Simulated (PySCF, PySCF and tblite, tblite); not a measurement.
**C10H12: a path driven as a shift of bonds, and NMR exchange**

Aim: the barrier and rate of a shift of bonds in C10H12 (`C=C(C)C1=CC=CC=CC1`), and what it does to NMR lines.

Programs: PySCF 2.14.0 with density-fitted response routines of our own, and tblite 0.8.0. All values are computed, except where a source is named. Atoms count from 0 throughout.

## (1) The starting structure

22 atoms, charge 0, multiplicity 1; geometry from: force field or distance geometry start.

Bonds of the start (Å): C0–C1 1.33, C0–H10 1.08, C0–H11 1.10, C1–C2 1.50, C1–C3 1.46, C2–H12 1.09, C2–H13 1.09, C2–H14 1.11, C3–C4 1.36, C3–C9 1.50, C4–C5 1.44, C4–H15 1.09, C5–C6 1.35, C5–H16 1.08, C6–C7 1.45, C6–H17 1.09, C7–C8 1.34, C7–H18 1.08, C8–C9 1.51, C8–H19 1.09, C9–H20 1.09, C9–H21 1.10.

## (2) GFN2-xTB relaxation, start minimum

The job: settings as JSON, then the geometry in Å.

```
{"job": {"xc": "GFN2-xTB", "basis": "xTB", "kind": "relax"}, "charge": 0, "multiplicity": 1}
C     -2.776900    -0.099800    -0.701500
C     -1.735800     0.420000    -0.056200
C     -1.850300     1.569300     0.907800
C     -0.394400    -0.145500    -0.212200
C     -0.120600    -1.370800     0.316700
C      1.138100    -2.069400     0.211100
C      2.367400    -1.515600     0.202800
C      2.683500    -0.105100     0.282400
C      1.932300     0.869600    -0.242000
C      0.608600     0.694900    -0.950100
H     -2.682400    -0.940100    -1.381000
H     -3.786100     0.310900    -0.576400
H     -1.303400     2.443300     0.556400
H     -1.477200     1.299600     1.893100
H     -2.906300     1.892300     1.027900
H     -0.905800    -1.920700     0.837800
H      1.065100    -3.150700     0.191600
H      3.229600    -2.185100     0.173200
H      3.622900     0.144800     0.758700
H      2.296800     1.896000    -0.160800
H      0.782000     0.280100    -1.948500
H      0.202400     1.701400    -1.131700
```

Launch:

```
OMP_NUM_THREADS=1 python ens_run.py task.json out
```

The driver reads the study from task.json and runs its stages one after another.

Output:

```text
step      E/eV     max force
  0    -746.62637    1.565
  1    -746.67286    0.968
  2    -746.69047    0.263
  3    -746.70276    0.386
  4    -746.71644    0.392
  5    -746.72330    0.199
  6    -746.72933    0.195
  7    -746.73558    0.292
  8    -746.74425    0.378
  9    -746.75166    0.224
 10    -746.75767    0.148
 11    -746.76295    0.193
 12    -746.76850    0.217
 13    -746.77339    0.180
 14    -746.77680    0.137
 15    -746.77932    0.141
 16    -746.78167    0.136
 17    -746.78383    0.101
 18    -746.78534    0.092
 19    -746.78672    0.097
 20    -746.78864    0.125
 21    -746.79142    0.142
 22    -746.79479    0.132
 23    -746.79830    0.139
 24    -746.80194    0.139
 25    -746.80604    0.160
 26    -746.81078    0.149
 27    -746.81598    0.172
 28    -746.82157    0.182
 29    -746.82741    0.202
 30    -746.83226    0.140
 31    -746.83489    0.080
 32    -746.83610    0.073
 33    -746.83700    0.093
 34    -746.83802    0.103
 35    -746.83927    0.106
 36    -746.84076    0.075
 37    -746.84222    0.081
 38    -746.84340    0.080
 39    -746.84487    0.091
 40    -746.84615    0.100
 41    -746.84744    0.092
 42    -746.84895    0.095
 43    -746.85081    0.095
 44    -746.85278    0.109
 45    -746.85468    0.144
 46    -746.85652    0.144
 47    -746.85834    0.104
 48    -746.85988    0.071
 49    -746.86090    0.072
 50    -746.86165    0.068
 51    -746.86243    0.063
 52    -746.86333    0.062
 53    -746.86423    0.060
 54    -746.86494    0.057
 55    -746.86546    0.052
 56    -746.86596    0.047
 57    -746.86657    0.057
 58    -746.86723    0.061
 59    -746.86782    0.054
 60    -746.86824    0.054
 61    -746.86860    0.044
 62    -746.86899    0.042
 63    -746.86939    0.038
 64    -746.86977    0.045
 65    -746.87017    0.044
 66    -746.87056    0.037
 67    -746.87092    0.038
 68    -746.87119    0.043
 69    -746.87142    0.031
 70    -746.87166    0.034
 71    -746.87197    0.037
 72    -746.87236    0.050
 73    -746.87275    0.052
 74    -746.87307    0.045
 75    -746.87334    0.042
 76    -746.87366    0.046
 77    -746.87411    0.068
 78    -746.87456    0.061
 79    -746.87494    0.041
 80    -746.87524    0.039
 81    -746.87556    0.044
 82    -746.87597    0.060
 83    -746.87645    0.055
 84    -746.87691    0.052
 85    -746.87734    0.050
 86    -746.87774    0.049
 87    -746.87816    0.044
 88    -746.87857    0.044
 89    -746.87893    0.041
 90    -746.87924    0.046
 91    -746.87956    0.039
 92    -746.87990    0.041
 93    -746.88028    0.041
 94    -746.88066    0.044
 95    -746.88106    0.043
 96    -746.88154    0.046
 97    -746.88218    0.058
 98    -746.88306    0.064
 99    -746.88412    0.073
100    -746.88519    0.086
101    -746.88610    0.088
102    -746.88653    0.122
103    -746.88764    0.071
104    -746.88844    0.050
105    -746.88902    0.050
106    -746.88948    0.045
107    -746.88995    0.053
108    -746.89045    0.047
109    -746.89084    0.041
110    -746.89121    0.044
111    -746.89153    0.042
112    -746.89202    0.027
113    -746.89223    0.027
114    -746.89250    0.028
115    -746.89264    0.024
116    -746.89278    0.021
117    -746.89288    0.018
118    -746.89299    0.023
119    -746.89310    0.030
120    -746.89322    0.030
121    -746.89332    0.021
122    -746.89338    0.019
123    -746.89344    0.017
124    -746.89351    0.023
125    -746.89359    0.021
126    -746.89364    0.015
127    -746.89368    0.015
128    -746.89372    0.017
129    -746.89376    0.020
130    -746.89381    0.020
131    -746.89386    0.019
132    -746.89391    0.021
133    -746.89398    0.020
134    -746.89409    0.018
135    -746.89421    0.022
136    -746.89430    0.029
137    -746.89437    0.040
138    -746.89446    0.028
139    -746.89453    0.018
140    -746.89459    0.017
141    -746.89464    0.024
142    -746.89472    0.028
143    -746.89482    0.019
144    -746.89490    0.017
145    -746.89495    0.040
146    -746.89499    0.018
147    -746.89503    0.014
148    -746.89508    0.017
149    -746.89512    0.018
150    -746.89516    0.020
151    -746.89519    0.019
152    -746.89522    0.021
153    -746.89525    0.018
154    -746.89528    0.015
155    -746.89532    0.010
156    -746.89535    0.010
157    -746.89538    0.009
158    -746.89541    0.008
159    -746.89543    0.009
160    -746.89545    0.010
161    -746.89546    0.007
162    -746.89547    0.005
163    -746.89547    0.004
164    -746.89548    0.003
```

Hardware: 1 thread of Arm Neoverse V2, shared host.

Relaxing gained 0.269 eV and moved the atoms by 0.55 Å on average (rms).

## (3) Relaxed scan, to the middle

The job: settings as JSON, then the geometry in Å.

```
{"job": {"xc": "GFN2-xTB", "basis": "xTB", "coordinate": [["d", [20, 9], 1], ["d", [20, 5], -1]], "kind": "drive"}, "charge": 0, "multiplicity": 1}
C     -2.832493    -0.238466    -0.186870
C     -1.689974     0.419007    -0.007977
C     -1.678473     1.823290     0.527348
C     -0.387898    -0.176211    -0.323373
C     -0.116829    -1.476293    -0.084678
C      1.173603    -2.087560    -0.181469
C      2.348321    -1.485508     0.116292
C      2.478177    -0.129298     0.564641
C      1.685984     0.874450     0.167952
C      0.692614     0.679647    -0.928662
H     -2.863754    -1.229296    -0.604934
H     -3.782245     0.205832     0.058654
H     -1.481459     2.539921    -0.269725
H     -0.903977     1.936692     1.283820
H     -2.641678     2.067315     0.968098
H     -0.917133    -2.122382     0.252253
H      1.179905    -3.155363    -0.364803
H      3.243395    -2.093775     0.154995
H      3.263751     0.063015     1.284469
H      1.757673     1.850450     0.627325
H      1.156035     0.128994    -1.752717
H      0.306043     1.624926    -1.301488
```

Output:

```text
point  coordinate     E/eV
  0     -1.470     -746.88192
  1     -1.316     -746.84242
  2     -1.165     -746.77075
  3     -1.015     -746.66856
  4     -0.865     -746.53185
  5     -0.715     -746.35226
  6     -0.559     -746.13732
  7     -0.392     -745.90109
  8     -0.208     -745.68834
  9     -0.004     -745.58216
```

The highest point is number 9, 30.0 kcal/mol above the first.

## (4) Relaxed scan, from the middle, back

The job: settings as JSON, then the geometry in Å.

```
{"job": {"xc": "GFN2-xTB", "basis": "xTB", "coordinate": [["d", [20, 9], 1], ["d", [20, 5], -1]], "kind": "drive"}, "charge": 0, "multiplicity": 1}
C     -2.900907    -0.229486    -0.004679
C     -1.743543     0.423866     0.060326
C     -1.666970     1.849765     0.520716
C     -0.484072    -0.205304    -0.326592
C     -0.150297    -1.492521    -0.238973
C      1.253721    -1.761689    -0.646912
C      2.236081    -1.410836     0.307411
C      2.323738    -0.115088     0.787552
C      1.657249     0.909534     0.138284
C      0.667806     0.618405    -0.829042
H     -2.962602    -1.243680    -0.357707
H     -3.829578     0.237577     0.276656
H     -1.339247     2.494428    -0.293264
H     -0.946453     1.945790     1.332110
H     -2.638050     2.196040     0.864993
H     -0.762857    -2.284666     0.156478
H      1.416942    -2.692741    -1.184603
H      3.045213    -2.093841     0.527407
H      3.081871     0.128834     1.517916
H      2.041509     1.916740     0.238955
H      1.236992    -0.548724    -1.357329
H      0.408236     1.422229    -1.514207
```

Output:

```text
point  coordinate     E/eV
  0     -0.204     -745.68585
  1     -0.382     -745.88960
  2     -0.543     -746.11618
  3     -0.693     -746.32555
  4     -0.838     -746.50337
  5     -0.981     -746.64355
  6     -1.125     -746.75120
  7     -1.270     -746.82625
```

## (5) Relaxed scan, from the middle, on

job is that of step 4.

Output:

```text
point  coordinate     E/eV
  0      0.189     -745.65026
  1      0.368     -745.82472
  2      0.533     -746.03717
  3      0.687     -746.24024
  4      0.834     -746.41433
  5      0.980     -746.55697
  6      1.124     -746.66281
  7      1.271     -746.74083
```

## (6) Nudged elastic band, leg 1

The job: settings as JSON, then the geometry in Å.

```
{"job": {"xc": "GFN2-xTB", "basis": "xTB", "kind": "neb"}, "charge": 0, "multiplicity": 1}
C     -2.835113    -0.234820    -0.176692
C     -1.691835     0.424979    -0.009675
C     -1.680919     1.836598     0.506880
C     -0.390561    -0.171596    -0.324080
C     -0.122415    -1.473787    -0.092550
C      1.166823    -2.087332    -0.189819
C      2.342039    -1.489827     0.115046
C      2.473399    -0.137102     0.573276
C      1.684461     0.870995     0.181285
C      0.694120     0.685966    -0.919753
H     -2.869044    -1.229988    -0.584162
H     -3.783734     0.212738     0.067268
H     -1.524246     2.544060    -0.307248
H     -0.881737     1.972212     1.232979
H     -2.631067     2.073500     0.978663
H     -0.924651    -2.120610     0.238258
H      1.171123    -3.153986    -0.380188
H      3.235632    -2.100338     0.151885
H      3.257425     0.048153     1.296549
H      1.757260     1.843742     0.647326
H      1.159415     0.140271    -1.746015
H      0.311122     1.634800    -1.286923
```

Output:

```text
image   E - E0 / eV
  0       0.0000
  1       0.0452
  2       0.4002
  3       1.3134
  4       0.2759
  5       0.0797
  6       0.0697
```

Hardware: 1 thread of Arm Neoverse V2, shared host.

The highest point is number 3, 30.3 kcal/mol above the first.

## (7) Saddle search, leg 1

The job: settings as JSON, then the geometry in Å.

```
{"job": {"xc": "GFN2-xTB", "basis": "xTB", "kind": "saddle"}, "charge": 0, "multiplicity": 1}
C     -2.893243    -0.235399     0.010444
C     -1.738173     0.423514     0.056079
C     -1.660230     1.852497     0.505566
C     -0.481615    -0.204920    -0.336079
C     -0.150880    -1.493235    -0.251731
C      1.255957    -1.754627    -0.658340
C      2.231205    -1.415863     0.312491
C      2.315908    -0.125167     0.800159
C      1.655934     0.905333     0.147958
C      0.671821     0.623248    -0.823696
H     -2.954480    -1.252510    -0.334359
H     -3.817681     0.229894     0.306910
H     -1.358795     2.497824    -0.318736
H     -0.919632     1.957798     1.297465
H     -2.625558     2.188947     0.874328
H     -0.762637    -2.288538     0.139401
H      1.424651    -2.685735    -1.194192
H      3.029774    -2.109586     0.539533
H      3.068239     0.110070     1.539527
H      2.043622     1.909872     0.258430
H      1.245598    -0.553649    -1.351569
H      0.420216     1.420229    -1.519589
```

Output:

```text
step      E/eV     max force
  0    -745.58192   0.0563
  1    -745.58325   0.0781
  2    -745.58319   0.0475
  3    -745.58338   0.0573
  4    -745.58352   0.0033
lowest wavenumbers (cm-1): -1428.9 40.9 104.5 158.5 190.5 283.3
```

Hardware: 1 thread of Arm Neoverse V2, shared host.

Point group C1; 1 imaginary mode, 1429i cm⁻¹, carried by H20. Steps downhill from it reached both ends.

## (8) Shieldings, start: PBE0/pcSseg-1

The job: settings as JSON, then the geometry in Å.

```
{"job": {"kind": "nmr", "xc": "PBE0", "basis": "pcSseg-1", "pop": false}, "charge": 0, "multiplicity": 1}
C     -2.832493    -0.238466    -0.186870
C     -1.689974     0.419007    -0.007977
C     -1.678473     1.823290     0.527348
C     -0.387898    -0.176211    -0.323373
C     -0.116829    -1.476293    -0.084678
C      1.173603    -2.087560    -0.181469
C      2.348321    -1.485508     0.116292
C      2.478177    -0.129298     0.564641
C      1.685984     0.874450     0.167952
C      0.692614     0.679647    -0.928662
H     -2.863754    -1.229296    -0.604934
H     -3.782245     0.205832     0.058654
H     -1.481459     2.539921    -0.269725
H     -0.903977     1.936692     1.283820
H     -2.641678     2.067315     0.968098
H     -0.917133    -2.122382     0.252253
H      1.179905    -3.155363    -0.364803
H      3.243395    -2.093775     0.154995
H      3.263751     0.063015     1.284469
H      1.757673     1.850450     0.627325
H      1.156035     0.128994    -1.752717
H      0.306043     1.624926    -1.301488
```

Output:

```text
coarse grid: 18304 points
cycle   1  E = -387.5776279195  dE =  1.554e+00  |g| = 4.581e-01  |ddm| = 4.454e+00
cycle   2  E = -387.5801928171  dE = -2.565e-03  |g| = 4.660e-01  |ddm| = 9.968e-01
cycle   3  E = -387.6362781147  dE = -5.609e-02  |g| = 6.434e-02  |ddm| = 5.111e-01
cycle   4  E = -387.6366000395  dE = -3.219e-04  |g| = 5.303e-02  |ddm| = 1.128e-01
cycle   5  E = -387.6373511559  dE = -7.511e-04  |g| = 7.568e-03  |ddm| = 6.129e-02
cycle   6  E = -387.6373638924  dE = -1.274e-05  |g| = 2.001e-03  |ddm| = 1.217e-02
cycle   7  E = -387.6373649222  dE = -1.030e-06  |g| = 3.380e-04  |ddm| = 2.529e-03
final grid: 176544 points
cycle   8  E = -387.7000698363  dE = -7.844e-05  |g| = 9.349e-03  |ddm| = 5.913e-02
cycle   9  E = -387.7000670457  dE =  2.791e-06  |g| = 9.984e-03  |ddm| = 2.099e-02
cycle  10  E = -387.7000930348  dE = -2.599e-05  |g| = 1.713e-03  |ddm| = 1.196e-02
cycle  11  E = -387.7000937131  dE = -6.783e-07  |g| = 5.393e-04  |ddm| = 2.166e-03
cycle  12  E = -387.7000937838  dE = -7.072e-08  |g| = 1.309e-04  |ddm| = 6.132e-04
cycle  13  E = -387.7000937872  dE = -3.356e-09  |g| = 6.812e-05  |ddm| = 1.996e-04
cycle  14  E = -387.7000937884  dE = -1.285e-09  |g| = 9.338e-06  |ddm| = 7.347e-05
cycle  15  E = -387.7000937885  dE = -2.137e-11  |g| = 2.667e-06  |ddm| = 1.344e-05
converged SCF energy = -387.7000937885

GIAO shielding tensors (ppm)
atom      isotropic    diamagn.    paramagn.     s11        s22        s33       span
  0 C       68.928     252.357    -183.429    -31.880     89.260    149.403    181.282
  1 C       32.471     259.413    -226.943    -86.592     33.838    150.166    236.758
  2 C      159.926     247.817     -87.891    138.862    155.703    185.212     46.351
  3 C       44.369     261.183    -216.814    -58.217     31.351    159.973    218.191
  4 C       59.361     255.490    -196.129    -35.005     57.635    155.452    190.457
  5 C       50.293     255.446    -205.154    -62.070     47.857    165.090    227.160
  6 C       50.886     255.251    -204.365    -61.387     48.574    165.471    226.858
  7 C       54.528     254.658    -200.129    -55.786     60.057    159.314    215.100
  8 C       63.168     257.982    -194.814    -14.545     35.946    168.103    182.648
  9 C      153.028     246.633     -93.606    130.614    160.544    167.925     37.311
 10 H       26.022      33.139      -7.116     22.585     24.682     30.801      8.215
 11 H       26.492      30.178      -3.686     23.975     24.679     30.823      6.847
 12 H       29.196      29.831      -0.635     25.389     28.372     33.828      8.439
 13 H       30.114      31.258      -1.144     25.291     30.965     34.087      8.795
 14 H       29.649      29.311       0.338     25.195     28.465     35.286     10.092
 15 H       24.859      35.166     -10.307     21.123     24.800     28.656      7.534
 16 H       24.686      30.064      -5.379     21.478     25.547     27.032      5.554
 17 H       24.709      28.964      -4.255     21.596     25.368     27.161      5.564
 18 H       25.097      30.028      -4.931     22.021     25.160     28.112      6.091
 19 H       26.234      32.055      -5.822     20.985     28.107     29.609      8.624
 20 H       30.568      31.494      -0.926     26.112     26.606     38.985     12.873
 21 H       28.560      32.728      -4.168     24.353     27.624     33.703      9.350
```

Wall time 37 s (1 thread of Arm Neoverse V2, shared host); peak memory 1.1 GiB.

This run: HOMO -6.13 eV, LUMO -1.05 eV; dipole 0.61 D.

[end of part 1 of 3]
